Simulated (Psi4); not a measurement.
# UMP3/cc-pVDZ run of C2F5 (SMILES F[C](F)C(F)(F)F)

What is the vertical ionisation energy of C2F5 at UMP3/cc-pVDZ? 

The results are computed with Psi4 1.11.

## Step 1: The system as given

The species is C2F5 (7 atoms), meant as a doublet with charge 0. SMILES: `F[C](F)C(F)(F)F`. The shape is that of a PBE0-D4/def2-TZVP optimisation.

Bond lengths: F1–C2 1.312 Å, C2–F3 1.312 Å, C2–C4 1.514 Å, C4–F5 1.327 Å, C4–F6 1.327 Å, C4–F7 1.338 Å. Angles: F1–C2–F3 112.2°, F1–C2–C4 114.4°, F3–C2–C4 114.4°, C2–C4–F5 109.8°, C2–C4–F6 109.7°, C2–C4–F7 111.6°, F5–C4–F6 109.4°, F5–C4–F7 108.1°, F6–C4–F7 108.1°.

## Step 2: A single-point energy at UMP3/cc-pVDZ

input.dat reads:

```
memory 2.2 GB

molecule mol {
  0 2
  F      1.561030    -0.846020     0.512950
  C      0.322010    -0.468420     0.723150
  F     -0.464130    -1.481230     1.002660
  C     -0.228340     0.480800    -0.320510
  F      0.577960     1.527090    -0.444820
  F     -1.434800     0.896110     0.043240
  F     -0.333720    -0.108340    -1.516660
  units angstrom
  symmetry c1
}

set globals {
  basis           cc-pVDZ
  reference       uhf
  puream          true
  e_convergence   1e-09
  d_convergence   1e-08
  scf_type        pk
  num_frozen_docc 7
  maxiter         100
  mp_type         conv
}

E = energy('mp3')
```

Run with:

```bash
$ psi4 -n 1 input.dat output.dat
```

output.dat:

```text
[...]
  Running in c1 symmetry.
[...]
  Nuclear repulsion =  346.112002362467138
[...]
  Multiplicity = 2
[...]
  Nalpha       = 29
  Nbeta        = 28
[...]
    Number of basis functions: 98
[...]
   @UHF iter   1:  -572.75528590998772   -5.68335e-01   6.07770e-03 ADIIS/DIIS
[...]
   @UHF iter  15:  -572.90592795931423   -3.06954e-12   7.62038e-09 DIIS
[...]
   @S^2 Observed:                7.562527525E-01
[...]
    Orbital Energies [Eh]
    ---------------------
    Alpha Occupied:
       1A    -26.376468     2A    -26.376451     3A    -26.372065
       4A    -26.372038     5A    -26.367708     6A    -11.544704
       7A    -11.462709     8A     -1.772178     9A     -1.739202
      10A     -1.680309    11A     -1.668893    12A     -1.667649
      13A     -1.094021    14A     -0.958763    15A     -0.882410
      16A     -0.864124    17A     -0.863877    18A     -0.819534
      19A     -0.814920    20A     -0.751927    21A     -0.734472
      22A     -0.733298    23A     -0.732679    24A     -0.694986
      25A     -0.686147    26A     -0.680444    27A     -0.670934
      28A     -0.623780    29A     -0.462457
    Alpha Virtual:
[...]
  @UHF Final Energy:  -572.90592795931423
   => Energetics <=
    Nuclear Repulsion Energy =            346.1120023624671376
    One-Electron Energy =               -1485.8630774774003385
    Two-Electron Energy =                 566.8451471556189745
    Total Energy =                       -572.9059279593142264
  UHF NO Occupations:
  HONO-2 :   27  A 1.9994473
  HONO-1 :   28  A 1.9983012
[...]
 Multipole Moments:
 ------------------------------------------------------------------------------------
     Multipole            Electronic (a.u.)      Nuclear  (a.u.)        Total (a.u.)
 ------------------------------------------------------------------------------------
 L = 1.  Multiply by 2.5417464519 to convert [e a0] to [Debye]
 Dipole X            :         -0.0139972            0.0623769            0.0483797
 Dipole Y            :          0.0360564            0.0082463            0.0443027
 Dipole Z            :         -0.0117740            0.2681329            0.2563589
 Magnitude           :                                                    0.2646190
[...]
	SCS-MP2 Total Energy (a.u.)        :  -574.01392366506082
	SOS-MP2 Total Energy (a.u.)        :  -573.99008658294429
[...]
	SOS-PI-MP2 Total Energy (a.u.)     :  -574.07348340014653
[...]
	MP2 Total Energy (a.u.)            :  -574.06159782929399
[...]
	SCS-MP3 Total Energy (a.u.)        :  -574.01453367097554
[...]
	MP3 Total Energy (a.u.)            :  -574.06403785295277
[...]
```

Run time: 38 s. Hardware: 1 thread of Intel Xeon Platinum 8259CL at 2.50GHz (Skylake/Cascade Lake), shared host; peak memory 0.74 GiB.

## Step 3: The singlet cation at the same level

run.py reads:

```python
import psi4

psi4.set_memory('2200 MB')
psi4.set_num_threads(1)
psi4.set_output_file('run.log', False)

molecule = psi4.geometry("""
1 1
F      1.561030    -0.846020     0.512950
C      0.322010    -0.468420     0.723150
F     -0.464130    -1.481230     1.002660
C     -0.228340     0.480800    -0.320510
F      0.577960     1.527090    -0.444820
F     -1.434800     0.896110     0.043240
F     -0.333720    -0.108340    -1.516660
symmetry c1
""")

psi4.set_options({
    'basis': 'cc-pVDZ',
    'puream': True,
    'e_convergence': 1e-09,
    'd_convergence': 1e-08,
    'scf_type': 'pk',
    'num_frozen_docc': 7,
    'mp_type': 'conv',
})

e_tot, wfn = psi4.energy("mp3", molecule=molecule, return_wfn=True)
print('E =', round(e_tot, 9))
```

Run with:

```bash
$ python run.py
```

run.log:

```text
[...]
  Running in c1 symmetry.
[...]
  Nuclear repulsion =  346.112002362467138
[...]
  Multiplicity = 1
[...]
  Nalpha       = 28
  Nbeta        = 28
[...]
    Number of basis functions: 98
[...]
   @RHF iter   1:  -572.25123865751607   -6.42875e-02   7.78575e-03 DIIS/ADIIS
[...]
   @RHF iter  14:  -572.50272395960258   -5.34328e-12   6.35275e-09 DIIS
[...]
    Orbital Energies [Eh]
    ---------------------
    Doubly Occupied:
       1A    -26.733206     2A    -26.733178     3A    -26.617159
       4A    -26.602379     5A    -26.602355     6A    -11.904102
       7A    -11.822970     8A     -2.077930     9A     -2.008679
      10A     -2.001205    11A     -1.901664    12A     -1.899467
      13A     -1.387492    14A     -1.236447    15A     -1.163360
      16A     -1.158433    17A     -1.110558    18A     -1.079471
      19A     -1.076378    20A     -1.043194    21A     -1.021230
      22A     -1.012849    23A     -0.959443    24A     -0.954346
      25A     -0.915175    26A     -0.913216    27A     -0.896436
      28A     -0.892812
[...]
  @RHF Final Energy:  -572.50272395960258
   => Energetics <=
    Nuclear Repulsion Energy =            346.1120023624671376
    One-Electron Energy =               -1469.7791806654934135
    Two-Electron Energy =                 551.1644543434236994
    Total Energy =                       -572.5027239596025765
[...]
 Multipole Moments:
 ------------------------------------------------------------------------------------
     Multipole            Electronic (a.u.)      Nuclear  (a.u.)        Total (a.u.)
 ------------------------------------------------------------------------------------
 L = 1.  Multiply by 2.5417464519 to convert [e a0] to [Debye]
 Dipole X            :          0.4780083            0.0623769            0.5403851
 Dipole Y            :         -0.6906921            0.0082463           -0.6824458
 Dipole Z            :          1.0790090            0.2681329            1.3471419
 Magnitude           :                                                    1.6039138
[...]
	SCS-MP2 Total Energy (a.u.)        :  -573.64409172184253
	SOS-MP2 Total Energy (a.u.)        :  -573.61991244245701
[...]
	SOS-PI-MP2 Total Energy (a.u.)     :  -573.70585001806126
[...]
	MP2 Total Energy (a.u.)            :  -573.69245028061380
[...]
	SCS-MP3 Total Energy (a.u.)        :  -573.64115081455873
[...]
	MP3 Total Energy (a.u.)            :  -573.68068665147860
[...]
```

The script printed:

```text
E = -573.680686651
```

Wall time 24 s (1 thread of Intel Xeon Platinum 8259CL at 2.50GHz (Skylake/Cascade Lake), shared host); peak memory 0.73 GiB.

## Step 4: Results

At UMP3/cc-pVDZ, 7 core orbitals frozen:

```
                                                                quantity          value
                                              doublet C2F5: total energy  -574.06404 Eh
doublet C2F5: HOMO energy (Hartree–Fock orbitals) (highest over α and β)      -12.58 eV
 doublet C2F5: LUMO energy (Hartree–Fock orbitals) (lowest over α and β)        2.56 eV
               doublet C2F5: correlation energy (7 core orbitals frozen)    -1158.1 mEh
                         doublet C2F5: ⟨S²⟩ of the reference determinant          0.756
                                            singlet cation: total energy  -573.68069 Eh
                     singlet cation: HOMO energy (Hartree–Fock orbitals)      -24.29 eV
                     singlet cation: LUMO energy (Hartree–Fock orbitals)       -9.22 eV
                   singlet cation: HOMO–LUMO gap (Hartree–Fock orbitals)       15.08 eV
             singlet cation: correlation energy (7 core orbitals frozen)    -1178.0 mEh
                      vertical ionisation energy (to the singlet cation)      10.432 eV
```

In words: Removing an electron at fixed nuclei costs 10.43 eV (241 kcal/mol). Only the singlet of the ionised species was computed; a triplet could lie lower.
